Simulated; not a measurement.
I need a ladder of methods at one geometry of CH₄BFGe, SMILES [F][GeH]1[BH][CH2]1. Use the program through its Python package. Settings (for the species named): LC-wPBE, def2-SVP basis, multiplicity 1. The script varies functional: lc_wpbe, cam_b3lyp, r2scan0, hf, pbe0.

```xyz
8

F    -2.3292   -0.2577    0.3273
Ge   -0.9460    0.2489   -0.5839
B     0.6138    0.4238    0.8261
C     0.6706   -0.7062   -0.2290
H    -0.9369    1.5941   -1.3632
H     1.1579    0.9693    1.7609
H     1.4108   -0.6259   -0.9976
H     0.4512   -1.7033    0.2037
```

`ch4bfge_methods.py`:
```python
from pathlib import Path

import dft as az
import numpy as np


def main() -> None:
    geometry_ang = [
        ('F', (-2.3292, -0.2577, 0.3273)),
        ('Ge', (-0.946, 0.2489, -0.5839)),
        ('B', (0.6138, 0.4238, 0.8261)),
        ('C', (0.6706, -0.7062, -0.229)),
        ('H', (-0.9369, 1.5941, -1.3632)),
        ('H', (1.1579, 0.9693, 1.7609)),
        ('H', (1.4108, -0.6259, -0.9976)),
        ('H', (0.4512, -1.7033, 0.2037)),
    ]
    mol = az.Crystal.molecule()
    for symbol, xyz in geometry_ang:
        mol = mol.atom(symbol, xyz)

    calculation = mol.calculation().basis(gaussian='def2-SVP')

    print('functional    E (Ha)        dipole (D)   HOMO (eV)  LUMO (eV)')
    for name in ['lc_wpbe', 'cam_b3lyp', 'r2scan0', 'hf', 'pbe0']:
        summary = calculation.functional(name).forces().orbitals().run(runs_dir='runs').report
        lines = Path(summary['orbitals_path']).read_text().splitlines()
        field_of = lambda key: [line.split('=')[1].strip() for line in lines if line.startswith(key)]
        orbitals = [(27.211386 * float(e), s, float(n)) for e, s, n in zip(field_of('Ene='), field_of('Spin='), field_of('Occup='))]
        homo = max(e for e, _, n in orbitals if n > 0.5)
        lumo = min(e for e, _, n in orbitals if n < 0.5)
        dipole = 4.803205 * np.linalg.norm(summary['charge_distribution']['dipole_moment_e_ang'])
        print(f'{name:10s} {summary["free_energy_ev"] / 27.211386246:14.6f} {dipole:9.3f} {homo:11.3f} {lumo:10.3f}')


if __name__ == '__main__':
    main()
```

```console
$ python ch4bfge_methods.py
functional    E (Ha)        dipole (D)   HOMO (eV)  LUMO (eV)
lc_wpbe      -2241.356006     2.404      -7.983      0.411
cam_b3lyp    -2241.782200     2.439      -6.727     -0.792
r2scan0      -2241.605167     2.509      -5.688     -1.866
hf           -2239.199820     2.747      -7.702      1.686
pbe0         -2241.293084     2.431      -5.545     -2.027
```

Total energies depend on the basis set; only differences at equal settings carry meaning. The geometry is a force-field or estimated start, not a minimum of this method, and the basis set is short of its limit. A lower total doesn't mark the better method: functionals have no common bound, and MP2 and coupled cluster aren't variational. Levels such as HOMO and LUMO are orbital energies: with these approximate functionals they aren't the ionisation energy and electron affinity, and their gap isn't the fundamental gap. Run time: 18 s on 1 thread of Arm Neoverse V2, on a shared host, peak memory 0.28 GiB.
